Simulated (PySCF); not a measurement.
# C4H7ClSi: core binding energies at several levels of theory, part 2 of 4

PySCF 2.14.0. Atoms count from 0. The steps go on from the part before.

## (5) Core-electron binding energies: PBE0, X2C

The job: settings as JSON, then the geometry in Å.

```
{"job": {"kind": "xps", "xc": "PBE0"}, "charge": 0, "multiplicity": 1}
C      1.554331    -1.167196    -1.232576
C      0.554820    -1.752960    -0.875917
C     -0.662551    -2.449928    -0.495536
Si    -2.165474    -1.273850    -0.724257
C     -0.792408    -3.747400    -1.293566
Cl    -2.299664    -4.616604    -0.887571
H      2.442256    -0.646410    -1.539529
H     -0.621036    -2.699427     0.580255
H     -1.761664     0.080627    -0.248562
H     -3.339846    -1.741655     0.064581
H     -2.504104    -1.221656    -2.177485
H      0.044075    -4.428082    -1.083576
H     -0.813854    -3.541423    -2.372598
```

Level: delta-SCF UKS PBE0, pcX-2 on the ionised atom, pcseg-1 elsewhere, spin-free X2C.

The program printed:

```text
ground state, core basis on atom 0 (C), 158 functions
  cycle   1  E = -907.57509449  |g| = 3.55e-01
  cycle   2  E = -907.57161906  |g| = 3.72e-01
  cycle   3  E = -907.60486062  |g| = 1.25e-01
  cycle   4  E = -907.60839942  |g| = 4.58e-02
  cycle   5  E = -907.60889403  |g| = 1.21e-02
  cycle   6  E = -907.60892972  |g| = 2.28e-03
  cycle   7  E = -907.60893095  |g| = 5.63e-04
  cycle   8  E = -907.60893050  |g| = 8.98e-05
  E(ground) = -907.60934432 Eh
hole in C 1s of atom 0
  cycle   1  E = -896.38072203  |g| = 1.51e+00
  cycle   2  E = -895.00757473  |g| = 2.05e+00
  cycle   3  E = -896.83409863  |g| = 4.34e-01
  cycle   4  E = -896.93272783  |g| = 1.95e-01
  cycle   5  E = -896.95020948  |g| = 9.99e-02
  cycle   6  E = -896.95442760  |g| = 1.89e-02
  cycle   7  E = -896.95467473  |g| = 9.71e-03
  cycle   8  E = -896.95477118  |g| = 5.10e-03
  cycle   9  E = -896.95482913  |g| = 2.91e-03
  cycle  10  E = -896.95485383  |g| = 1.81e-03
  cycle  11  E = -896.95485812  |g| = 3.33e-04
  E(ion) = -896.95525338 Eh   <S^2> = 0.7921   hole on atom = 1.000   binding energy = 289.913 eV
ground state, core basis on atom 1 (C), 158 functions
  cycle   1  E = -907.60981267  |g| = 6.17e-02
  cycle   2  E = -907.60933513  |g| = 4.94e-02
  cycle   3  E = -907.60943399  |g| = 4.50e-02
  cycle   4  E = -907.60993990  |g| = 2.41e-03
  cycle   5  E = -907.60994136  |g| = 2.13e-04
  E(ground) = -907.61038575 Eh
hole in C 1s of atom 1
  cycle   1  E = -896.36865124  |g| = 1.52e+00
  cycle   2  E = -895.50319836  |g| = 1.92e+00
  cycle   3  E = -896.77012748  |g| = 6.11e-01
  cycle   4  E = -896.88806071  |g| = 2.82e-01
  cycle   5  E = -896.92802039  |g| = 7.58e-02
  cycle   6  E = -896.93138833  |g| = 1.57e-02
  cycle   7  E = -896.93163269  |g| = 7.79e-03
  cycle   8  E = -896.93176186  |g| = 5.37e-03
  cycle   9  E = -896.93187200  |g| = 3.14e-03
  cycle  10  E = -896.93190439  |g| = 9.37e-04
  cycle  11  E = -896.93190508  |g| = 3.76e-04
  E(ion) = -896.93233152 Eh   <S^2> = 0.8066   hole on atom = 1.000   binding energy = 290.565 eV
ground state, core basis on atom 2 (C), 158 functions
  cycle   1  E = -907.60706150  |g| = 5.91e-02
  cycle   2  E = -907.60703827  |g| = 1.94e-02
  cycle   3  E = -907.60704324  |g| = 1.86e-02
  cycle   4  E = -907.60712677  |g| = 1.95e-03
  cycle   5  E = -907.60712648  |g| = 4.61e-04
  E(ground) = -907.60748003 Eh
hole in C 1s of atom 2
  cycle   1  E = -896.34051193  |g| = 1.53e+00
  cycle   2  E = -895.58353979  |g| = 1.87e+00
  cycle   3  E = -896.78452115  |g| = 5.10e-01
  cycle   4  E = -896.83355566  |g| = 3.96e-01
  cycle   5  E = -896.91259542  |g| = 5.03e-02
  cycle   6  E = -896.91367064  |g| = 1.66e-02
  cycle   7  E = -896.91380943  |g| = 4.05e-03
  cycle   8  E = -896.91382070  |g| = 1.50e-03
  cycle   9  E = -896.91382321  |g| = 5.74e-04
  cycle  10  E = -896.91382397  |g| = 2.83e-04
  E(ion) = -896.91419307 Eh   <S^2> = 0.7633   hole on atom = 1.000   binding energy = 290.979 eV
ground state, core basis on atom 3 (Si), 169 functions
  cycle   1  E = -907.67057754  |g| = 2.08e-01
  cycle   2  E = -907.67060107  |g| = 3.17e-02
  cycle   3  E = -907.67046684  |g| = 3.52e-02
  cycle   4  E = -907.67071233  |g| = 1.40e-02
  cycle   5  E = -907.67076131  |g| = 1.94e-03
  cycle   6  E = -907.67076232  |g| = 2.60e-04
  E(ground) = -907.67114210 Eh
hole in Si 1s of atom 3
  cycle   1  E = -838.80780459  |g| = 4.38e+00
  cycle   2  E = -839.22976931  |g| = 1.88e+00
  cycle   3  E = -839.70031721  |g| = 5.91e-01
  cycle   4  E = -839.80443344  |g| = 3.95e-01
  cycle   5  E = -839.87889598  |g| = 1.43e-01
  cycle   6  E = -839.88942879  |g| = 1.57e-02
  cycle   7  E = -839.88954183  |g| = 7.29e-03
  cycle   8  E = -839.88957093  |g| = 1.74e-03
  cycle   9  E = -839.88957204  |g| = 4.10e-04
  E(ion) = -839.88997074 Eh   <S^2> = 0.7520   hole on atom = 1.000   binding energy = 1844.420 eV
hole in Si 2p of atom 3
  cycle   1  E = -903.41768048  |g| = 1.22e+00
  cycle   2  E = -903.45585748  |g| = 9.20e-01
  cycle   3  E = -903.71643350  |g| = 2.41e-01
  cycle   4  E = -903.73454486  |g| = 1.67e-01
  cycle   5  E = -903.74793262  |g| = 3.93e-02
  cycle   6  E = -903.74876232  |g| = 6.96e-03
  cycle   7  E = -903.74878976  |g| = 1.85e-03
  cycle   8  E = -903.74879362  |g| = 8.01e-04
  cycle   9  E = -903.74879311  |g| = 3.06e-04
  E(ion) = -903.74918474 Eh   <S^2> = 0.7534   hole on atom = 1.002   binding energy = 106.722 eV
  2p3/2 = 106.505 eV   2p1/2 = 107.120 eV
ground state, core basis on atom 4 (C), 158 functions
  cycle   1  E = -907.60767717  |g| = 6.04e-02
  cycle   2  E = -907.60759698  |g| = 2.84e-02
  cycle   3  E = -907.60759289  |g| = 2.89e-02
  cycle   4  E = -907.60779176  |g| = 8.40e-03
  cycle   5  E = -907.60780701  |g| = 9.20e-04
  cycle   6  E = -907.60780632  |g| = 9.86e-05
  E(ground) = -907.60796310 Eh
hole in C 1s of atom 4
  cycle   1  E = -896.30785370  |g| = 1.52e+00
  cycle   2  E = -894.87365796  |g| = 2.15e+00
  cycle   3  E = -896.73707621  |g| = 4.95e-01
  cycle   4  E = -896.83260851  |g| = 2.83e-01
  cycle   5  E = -896.86176677  |g| = 1.69e-01
  cycle   6  E = -896.87598233  |g| = 3.71e-02
  cycle   7  E = -896.87673202  |g| = 6.64e-03
  cycle   8  E = -896.87678572  |g| = 3.52e-03
  cycle   9  E = -896.87680566  |g| = 1.54e-03
  cycle  10  E = -896.87680874  |g| = 7.21e-04
  cycle  11  E = -896.87680982  |g| = 1.86e-04
  E(ion) = -896.87699214 Eh   <S^2> = 0.7688   hole on atom = 1.000   binding energy = 292.005 eV
ground state, core basis on atom 5 (Cl), 169 functions
  cycle   1  E = -907.79179115  |g| = 3.25e-01
  cycle   2  E = -907.79189570  |g| = 3.68e-02
  cycle   3  E = -907.79186728  |g| = 2.85e-02
  cycle   4  E = -907.79200487  |g| = 8.06e-03
  cycle   5  E = -907.79201892  |g| = 2.29e-03
  cycle   6  E = -907.79202170  |g| = 6.85e-04
  cycle   7  E = -907.79202076  |g| = 4.91e-05
  E(ground) = -907.79226115 Eh
hole in Cl 1s of atom 5
  cycle   1  E = -802.70377365  |g| = 5.51e+00
  cycle   2  E = -802.06955357  |g| = 2.34e+00
  cycle   3  E = -793.26394116  |g| = 3.06e+00
  cycle   4  E = -803.87041068  |g| = 3.83e-01
  cycle   5  E = -803.86514064  |g| = 4.16e-01
  cycle   6  E = -803.94239123  |g| = 1.27e-01
  cycle   7  E = -803.95039038  |g| = 3.54e-02
  cycle   8  E = -803.95096479  |g| = 1.01e-02
  cycle   9  E = -803.95102425  |g| = 3.39e-03
  cycle  10  E = -803.95103032  |g| = 1.17e-03
  cycle  11  E = -803.95103129  |g| = 3.37e-04
  E(ion) = -803.95132006 Eh   <S^2> = 0.7513   hole on atom = 1.000   binding energy = 2825.656 eV
hole in Cl 2p of atom 5
  cycle   1  E = -899.75383309  |g| = 1.65e+00
  cycle   2  E = -898.89803583  |g| = 1.58e+00
  cycle   3  E = -899.85996009  |g| = 7.53e-01
  cycle   4  E = -900.19438696  |g| = 1.90e-01
  cycle   5  E = -900.19088170  |g| = 2.18e-01
  cycle   6  E = -900.21414676  |g| = 5.71e-02
  cycle   7  E = -900.21566479  |g| = 1.09e-02
  cycle   8  E = -900.21572095  |g| = 3.25e-03
  cycle   9  E = -900.21572789  |g| = 5.17e-04
  cycle  10  E = -900.21572885  |g| = 2.41e-04
  E(ion) = -900.21598685 Eh   <S^2> = 0.7533   hole on atom = 1.001   binding energy = 206.161 eV
  2p3/2 = 205.457 eV   2p1/2 = 207.110 eV
```

It took 52 s on 1 thread of Intel Xeon 6975P-C, shared host; peak memory 0.68 GiB.

The holes in one table. −ε is the ground-state orbital energy:

```csv
hole,stands for,environment,ΔSCF (eV; 2p as the shell's mean),−ε (eV),⟨S²⟩
C1s on C0,C0,terminal alkyne carbon,289.91,278.5,0.792
C1s on C1,C1,alkyne carbon,290.56,278.9,0.807
C1s on C2,C2,propargylic sp3 CH bonded to Si,290.98,279.6,0.763
Si1s on Si3,Si3,"silicon bonded to C, 3 H",1844.42,1806.8,0.752
Si2p on Si3,Si3,"silicon bonded to C, 3 H",106.71,99.7,0.753
C1s on C4,C4,sp3 CH2 bonded to Cl,292.00,280.5,0.769
Cl1s on Cl5,Cl5,chlorine bonded to C,2825.66,2777.1,0.751
Cl2p on Cl5,Cl5,chlorine bonded to C,206.01,197.5,0.753
```

With the spin-orbit splitting: Si3 2p3/2 106.50, 2p1/2 107.12 eV; Cl5 2p3/2 205.46, 2p1/2 207.11 eV. The table gives each 2p level as the mean over the whole 2p shell (two parts 2p3/2, one part 2p1/2), which differs a little from the single hole in the log.

## (6) X-ray photoelectron lines: PBE, X2C

Settings changed since step 5:

```diff
@@ -1,2 +1,2 @@
-{"job": {"kind": "xps", "xc": "PBE0"}, "charge": 0, "multiplicity": 1}
+{"job": {"kind": "xps", "xc": "PBE"}, "charge": 0, "multiplicity": 1}
 C      1.554331    -1.167196    -1.232576
```

With the program's defaults for keys left out, this is: delta-SCF UKS PBE, pcX-2 on the ionised atom, pcseg-1 elsewhere, spin-free X2C.

The program printed:

```text
ground state, core basis on atom 0 (C), 158 functions
  cycle   1  E = -907.47651982  |g| = 4.46e-01
  cycle   2  E = -907.43947872  |g| = 5.59e-01
  cycle   3  E = -907.52334386  |g| = 1.74e-01
  cycle   4  E = -907.52965410  |g| = 8.86e-02
  cycle   5  E = -907.53162464  |g| = 1.57e-02
  cycle   6  E = -907.53169572  |g| = 3.30e-03
  cycle   7  E = -907.53169763  |g| = 4.83e-04
  E(ground) = -907.53221665 Eh
hole in C 1s of atom 0
  cycle   1  E = -896.31876172  |g| = 1.52e+00
  cycle   2  E = -890.04489547  |g| = 2.95e+00
  cycle   3  E = -895.83814767  |g| = 1.25e+00
  cycle   4  E = -896.67821278  |g| = 6.74e-01
  cycle   5  E = -896.78147351  |g| = 4.76e-01
  cycle   6  E = -896.89067969  |g| = 7.39e-02
  cycle   7  E = -896.89345615  |g| = 3.72e-02
  cycle   8  E = -896.89411583  |g| = 1.67e-02
  cycle   9  E = -896.89427064  |g| = 4.05e-03
  cycle  10  E = -896.89428484  |g| = 1.19e-03
  cycle  11  E = -896.89428630  |g| = 5.91e-04
  cycle  12  E = -896.89428601  |g| = 2.57e-04
  E(ion) = -896.89477917 Eh   <S^2> = 0.7764   hole on atom = 1.000   binding energy = 289.459 eV
ground state, core basis on atom 1 (C), 158 functions
  cycle   1  E = -907.53225426  |g| = 7.70e-02
  cycle   2  E = -907.53046921  |g| = 8.87e-02
  cycle   3  E = -907.53062119  |g| = 8.46e-02
  cycle   4  E = -907.53242996  |g| = 9.74e-03
  cycle   5  E = -907.53245681  |g| = 6.77e-04
  cycle   6  E = -907.53245721  |g| = 3.32e-04
  E(ground) = -907.53301735 Eh
hole in C 1s of atom 1
  cycle   1  E = -896.30685546  |g| = 1.53e+00
  cycle   2  E = -889.00039752  |g| = 3.15e+00
  cycle   3  E = -895.09182260  |g| = 1.49e+00
  cycle   4  E = -896.80954292  |g| = 3.46e-01
  cycle   5  E = -896.71341524  |g| = 5.51e-01
  cycle   6  E = -896.86715758  |g| = 9.01e-02
  cycle   7  E = -896.87091901  |g| = 3.95e-02
  cycle   8  E = -896.87164040  |g| = 8.60e-03
  cycle   9  E = -896.87168116  |g| = 3.29e-03
  cycle  10  E = -896.87169008  |g| = 1.40e-03
  cycle  11  E = -896.87169173  |g| = 5.93e-04
  cycle  12  E = -896.87169406  |g| = 1.92e-04
  E(ion) = -896.87222823 Eh   <S^2> = 0.7812   hole on atom = 1.000   binding energy = 290.095 eV
ground state, core basis on atom 2 (C), 158 functions
  cycle   1  E = -907.52916972  |g| = 7.33e-02
  cycle   2  E = -907.52901147  |g| = 3.12e-02
  cycle   3  E = -907.52889232  |g| = 3.79e-02
  cycle   4  E = -907.52924847  |g| = 4.45e-03
  cycle   5  E = -907.52925270  |g| = 1.36e-03
  cycle   6  E = -907.52925315  |g| = 3.48e-04
  E(ground) = -907.52966863 Eh
hole in C 1s of atom 2
  cycle   1  E = -896.27590021  |g| = 1.54e+00
  cycle   2  E = -894.46349104  |g| = 2.46e+00
  cycle   3  E = -896.52181214  |g| = 7.89e-01
  cycle   4  E = -896.58086148  |g| = 7.04e-01
  cycle   5  E = -896.84129594  |g| = 1.36e-01
  cycle   6  E = -896.84847596  |g| = 6.62e-02
  cycle   7  E = -896.85068786  |g| = 1.40e-02
  cycle   8  E = -896.85078305  |g| = 3.53e-03
  cycle   9  E = -896.85079112  |g| = 7.33e-04
  cycle  10  E = -896.85078941  |g| = 2.93e-04
  E(ion) = -896.85122888 Eh   <S^2> = 0.7608   hole on atom = 1.000   binding energy = 290.575 eV
ground state, core basis on atom 3 (Si), 169 functions
  cycle   1  E = -907.59416539  |g| = 2.67e-01
  cycle   2  E = -907.59405489  |g| = 4.97e-02
  cycle   3  E = -907.59319537  |g| = 7.14e-02
  cycle   4  E = -907.59403839  |g| = 3.86e-02
  cycle   5  E = -907.59441011  |g| = 6.19e-03
  cycle   6  E = -907.59441987  |g| = 1.09e-03
  cycle   7  E = -907.59442123  |g| = 2.35e-04
  E(ground) = -907.59489757 Eh
hole in Si 1s of atom 3
  cycle   1  E = -838.76449130  |g| = 4.42e+00
  cycle   2  E = -837.97445722  |g| = 2.60e+00
  cycle   3  E = -838.42918767  |g| = 1.47e+00
  cycle   4  E = -839.49094219  |g| = 7.81e-01
  cycle   5  E = -839.59620486  |g| = 6.90e-01
  cycle   6  E = -839.84969587  |g| = 1.03e-01
  cycle   7  E = -839.85405712  |g| = 5.33e-02
  cycle   8  E = -839.85558318  |g| = 9.29e-03
  cycle   9  E = -839.85561878  |g| = 3.34e-03
  cycle  10  E = -839.85562637  |g| = 9.99e-04
  cycle  11  E = -839.85562630  |g| = 3.38e-04
  E(ion) = -839.85611921 Eh   <S^2> = 0.7515   hole on atom = 1.000   binding energy = 1843.266 eV
hole in Si 2p of atom 3
  cycle   1  E = -903.35020614  |g| = 1.23e+00
  cycle   2  E = -902.81361084  |g| = 1.40e+00
  cycle   3  E = -903.51351565  |g| = 5.35e-01
  cycle   4  E = -903.60418586  |g| = 3.91e-01
  cycle   5  E = -903.67372944  |g| = 1.41e-01
  cycle   6  E = -903.68424319  |g| = 2.67e-02
  cycle   7  E = -903.68465936  |g| = 7.36e-03
  cycle   8  E = -903.68468774  |g| = 2.96e-03
  cycle   9  E = -903.68469190  |g| = 1.03e-03
  cycle  10  E = -903.68469229  |g| = 2.03e-04
  E(ion) = -903.68517812 Eh   <S^2> = 0.7521   hole on atom = 1.002   binding energy = 106.389 eV
  2p3/2 = 106.165 eV   2p1/2 = 106.788 eV
ground state, core basis on atom 4 (C), 158 functions
  cycle   1  E = -907.52983076  |g| = 7.56e-02
  cycle   2  E = -907.52938030  |g| = 4.96e-02
  cycle   3  E = -907.52901512  |g| = 6.25e-02
  cycle   4  E = -907.52988237  |g| = 2.57e-02
  cycle   5  E = -907.53004940  |g| = 3.52e-03
  cycle   6  E = -907.53005130  |g| = 3.89e-04
  E(ground) = -907.53021384 Eh
hole in C 1s of atom 4
  cycle   1  E = -896.24616728  |g| = 1.53e+00
  cycle   2  E = -892.71199176  |g| = 2.84e+00
  cycle   3  E = -895.49694464  |g| = 1.50e+00
  cycle   4  E = -896.75338295  |g| = 3.49e-01
  cycle   5  E = -896.74579006  |g| = 3.61e-01
  cycle   6  E = -896.79427555  |g| = 2.08e-01
  cycle   7  E = -896.81612647  |g| = 2.13e-02
  cycle   8  E = -896.81634578  |g| = 8.82e-03
  cycle   9  E = -896.81638411  |g| = 2.33e-03
  cycle  10  E = -896.81638713  |g| = 5.09e-04
  cycle  11  E = -896.81638640  |g| = 2.26e-04
  E(ion) = -896.81658658 Eh   <S^2> = 0.7644   hole on atom = 1.000   binding energy = 291.533 eV
ground state, core basis on atom 5 (Cl), 169 functions
  cycle   1  E = -907.71611077  |g| = 4.14e-01
  cycle   2  E = -907.71616928  |g| = 5.46e-02
  cycle   3  E = -907.71592081  |g| = 5.20e-02
  cycle   4  E = -907.71635745  |g| = 1.79e-02
  cycle   5  E = -907.71643351  |g| = 6.73e-03
  cycle   6  E = -907.71644315  |g| = 2.74e-03
  cycle   7  E = -907.71644284  |g| = 2.45e-04
  E(ground) = -907.71676288 Eh
hole in Cl 1s of atom 5
  cycle   1  E = -802.67324345  |g| = 5.56e+00
  cycle   2  E = -801.50201189  |g| = 2.71e+00
  cycle   3  E = -784.35722629  |g| = 3.82e+00
  cycle   4  E = -803.85500823  |g| = 3.66e-01
  cycle   5  E = -803.78020884  |g| = 5.28e-01
  cycle   6  E = -803.92374209  |g| = 1.15e-01
  cycle   7  E = -803.92316815  |g| = 1.13e-01
  cycle   8  E = -803.93006754  |g| = 1.95e-02
  cycle   9  E = -803.93023607  |g| = 6.60e-03
  cycle  10  E = -803.93025561  |g| = 1.61e-03
  cycle  11  E = -803.93025641  |g| = 3.92e-04
  E(ion) = -803.93066044 Eh   <S^2> = 0.7510   hole on atom = 1.000   binding energy = 2824.164 eV
hole in Cl 2p of atom 5
  cycle   1  E = -899.69018392  |g| = 1.67e+00
  cycle   2  E = -898.10512845  |g| = 1.86e+00
  cycle   3  E = -899.30782861  |g| = 1.17e+00
  cycle   4  E = -900.08464710  |g| = 3.47e-01
  cycle   5  E = -900.04656847  |g| = 4.48e-01
  cycle   6  E = -900.14702228  |g| = 1.33e-01
  cycle   7  E = -900.15520608  |g| = 3.88e-02
  cycle   8  E = -900.15590103  |g| = 1.09e-02
  cycle   9  E = -900.15598106  |g| = 1.49e-03
  cycle  10  E = -900.15598170  |g| = 4.57e-04
  E(ion) = -900.15634319 Eh   <S^2> = 0.7520   hole on atom = 1.001   binding energy = 205.729 eV
  2p3/2 = 204.980 eV   2p1/2 = 206.651 eV
```

Wall time 25 s (1 thread of Intel Xeon 6975P-C, shared host); peak memory 0.68 GiB.

Binding energies by hole, beside the orbital energy of the ground state; the difference holds orbital relaxation and, for a density functional, its self-interaction error:

```csv
hole,stands for,environment,ΔSCF (eV; 2p as the shell's mean),−ε (eV),⟨S²⟩
C1s on C0,C0,terminal alkyne carbon,289.46,269.2,0.776
C1s on C1,C1,alkyne carbon,290.09,269.6,0.781
C1s on C2,C2,propargylic sp3 CH bonded to Si,290.58,270.3,0.761
Si1s on Si3,Si3,"silicon bonded to C, 3 H",1843.27,1783.6,0.752
Si2p on Si3,Si3,"silicon bonded to C, 3 H",106.37,94.2,0.752
C1s on C4,C4,sp3 CH2 bonded to Cl,291.53,271.2,0.764
Cl1s on Cl5,Cl5,chlorine bonded to C,2824.16,2748.4,0.751
Cl2p on Cl5,Cl5,chlorine bonded to C,205.54,190.2,0.752
```

With the spin-orbit splitting: Si3 2p3/2 106.17, 2p1/2 106.79 eV; Cl5 2p3/2 204.98, 2p1/2 206.65 eV. The table gives each 2p level as the mean over the whole 2p shell (two parts 2p3/2, one part 2p1/2), which differs a little from the single hole in the log.

(Part 2 of 4 ends here.)
